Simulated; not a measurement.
# BrFH2Sn: rigid scan of one bond length

Wanted for BrFH2Sn: a rigid scan of one bond length.

All numbers are computed with the Python package of the program. Level of theory: CAM-B3LYP/def2-SVP.

### 1 The system

Bond lengths: F1–Sn2 2.011 Å, Sn2–Br3 2.534 Å, Sn2–H4 1.676 Å, Sn2–H5 1.740 Å. Angles: F1–Sn2–Br3 109.9°, F1–Sn2–H4 108.9°, F1–Sn2–H5 109.3°, Br3–Sn2–H4 109.6°, Br3–Sn2–H5 109.2°, H4–Sn2–H5 109.8°.

No structure file is read: the coordinates are typed or built in the script.

### 2 Script

scan.py reads:

```python
'''Potential curve of BrFH2Sn along one bond.'''

import logging
import sys
import warnings

import dft as az
from ase import Atoms
import matplotlib.pyplot as plt
import numpy as np

logging.basicConfig(stream=sys.stdout, format='%(levelname)s %(message)s')
logger = logging.getLogger('dft_job')
logger.setLevel(logging.INFO)


def main() -> None:
    warnings.simplefilter('ignore', az.DeckWarning)

    atoms = Atoms(['F', 'Sn', 'Br', 'H', 'H'], positions=[
        [1.3737, -1.3962, 0.5182],
        [-0.0346, -0.0119, 0.1393],
        [-0.1216, 0.4749, -2.3457],
        [-1.5208, -0.5932, 0.6518],
        [0.3532, 1.4528, 0.995],
    ])
    system = az.Crystal.molecule_from_ase(atoms)

    symbols = [site.symbol for site in system.cartesian_sites]
    start = np.array([site.position_ang for site in system.cartesian_sites])
    axis = (start[3] - start[1]) / np.linalg.norm(start[3] - start[1])
    moving = [3]
    lengths, energies = [1.475, 1.542, 1.609, 1.676, 1.743, 1.81, 1.877, 1.978], []
    for length in lengths:
        xyz = start.copy()
        xyz[moving] += (length - np.linalg.norm(start[3] - start[1])) * axis
        point = az.Crystal.molecule()
        for symbol, place in zip(symbols, xyz):
            point = point.atom(symbol, place.tolist())
        job = (
            point.calculation()
            .basis(gaussian='def2-SVP')
            .functional('cam_b3lyp')
            .accuracy('medium')
            .scf(lower_state_search='light')
        )
        report = job.run(threads=1).report
        energies.append(report['free_energy_ev'])
        logger.info(f'r = {length:6.3f} A  E = {energies[-1]:.5f} eV  <S^2> = {abs(report["mean_field"]["state"]["spin_squared"]):.3f}')

    # quartic fit about the minimum
    fit = np.polynomial.Polynomial.fit(lengths, np.array(energies) - min(energies), 4).convert()
    roots = [r.real for r in fit.deriv().roots() if abs(r.imag) < 1e-9 and fit.deriv(2)(r.real) > 0]
    r_e = min(roots, key=lambda r: abs(r - lengths[int(np.argmin(energies))]))
    logger.info(f'minimum of the fit at {r_e:.4f} A, force constant {fit.deriv(2)(r_e):.2f} eV/A^2')
    plt.figure(figsize=(4.5, 3))
    plt.plot(lengths, np.array(energies) - min(energies), 'o-')
    plt.xlabel('bond length (A)')
    plt.ylabel('E - E(min) (eV)')
    plt.tight_layout()
    plt.savefig('scan.png', dpi=100)


if __name__ == '__main__':
    main()
```

### 3 What the engine is handed

The engine receives this input (first run):

```yaml
crystal:
  periodic: [false, false, false]
  atoms:
    - { symbol: F, position_ang: [1.3737, -1.3962, 0.5182] }
    - { symbol: Sn, position_ang: [-0.0346, -0.0119, 0.1393] }
    - { symbol: Br, position_ang: [-0.1216, 0.4749, -2.3457] }
    - { symbol: H, position_ang: [-1.3424738600440085, -0.5234509856301858, 0.5903061588430591] }
    - { symbol: H, position_ang: [0.3532, 1.4528, 0.995] }
accuracy: medium
basis:
  gaussian:
    orbitals: def2-SVP
hamiltonian:
  xc: cam_b3lyp
scf:
  lower_state_search: light
```

### 4 The run

Started as:

```
> python scan.py
```

Output:

```text
INFO r =  1.475 A  E = -78619.49361 eV  <S^2> = 0.000
INFO r =  1.542 A  E = -78619.77432 eV  <S^2> = 0.000
INFO r =  1.609 A  E = -78619.93404 eV  <S^2> = 0.000
INFO r =  1.676 A  E = -78620.00001 eV  <S^2> = 0.000
INFO r =  1.743 A  E = -78619.99352 eV  <S^2> = 0.000
INFO r =  1.810 A  E = -78619.93139 eV  <S^2> = 0.000
INFO r =  1.877 A  E = -78619.82694 eV  <S^2> = 0.000
INFO r =  1.978 A  E = -78619.61238 eV  <S^2> = 0.000
INFO minimum of the fit at 1.7015 A, force constant 14.57 eV/A^2
```

Wall time 17 s (1 thread of INTEL XEON PLATINUM 8581C at 2.10GHz (Emerald Rapids), shared host); peak memory 0.3 GiB.

### 5 What changed from run to run

The engine's inputs for some of the other runs:

Run 3, against run 1:

```diff
@@ -7 +7 @@
-    - { symbol: H, position_ang: [-1.3424738600440085, -0.5234509856301858, 0.5903061588430591] }
+    - { symbol: H, position_ang: [-1.4612908751259726, -0.5699240921213348, 0.6312789217481234] }
```

Run 4, against run 1:

```diff
@@ -7 +7 @@
-    - { symbol: H, position_ang: [-1.3424738600440085, -0.5234509856301858, 0.5903061588430591] }
+    - { symbol: H, position_ang: [-1.5206993826669546, -0.5931606453669094, 0.6517653032006556] }
```

Run 5, against run 1:

```diff
@@ -7 +7 @@
-    - { symbol: H, position_ang: [-1.3424738600440085, -0.5234509856301858, 0.5903061588430591] }
+    - { symbol: H, position_ang: [-1.5801078902079368, -0.6163971986124839, 0.6722516846531879] }
```

### 6 The engine's runs

The 8 runs, in the order started:

```csv
run,distance (Å),energy from run 4 (eV),SCF cycles,CPU time (s)
1,1.48,0.5064,17,2.1
2,1.54,0.2257,18,2
3,1.61,0.0660,18,2.1
4,1.68,0.0000,18,1.9
5,1.74,0.0065,18,2.1
6,1.81,0.0686,17,2.1
7,1.88,0.1731,17,1.7
8,1.98,0.3876,18,2.1
```

### 7 What came out

| quantity | value |
| --- | --- |
| bond length at the fit's minimum | 1.7015 Å |
| runs compared | 8 |
| range of energy | 0.506 eV |
| lowest point, distance (Å) | 1.68 |

What this shows: The curve has its lowest point inside the range, at 1.68. The ends stand 0.506 and 0.388 eV above it. Caveats:
- The rest of the molecule is held rigid at a force-field or estimated start geometry, and the basis set is modest; single-reference methods fail as a bond breaks.
- def2 sets replace the cores of elements past krypton by effective core potentials.
- The orbitals are restricted, so S² is zero by construction.
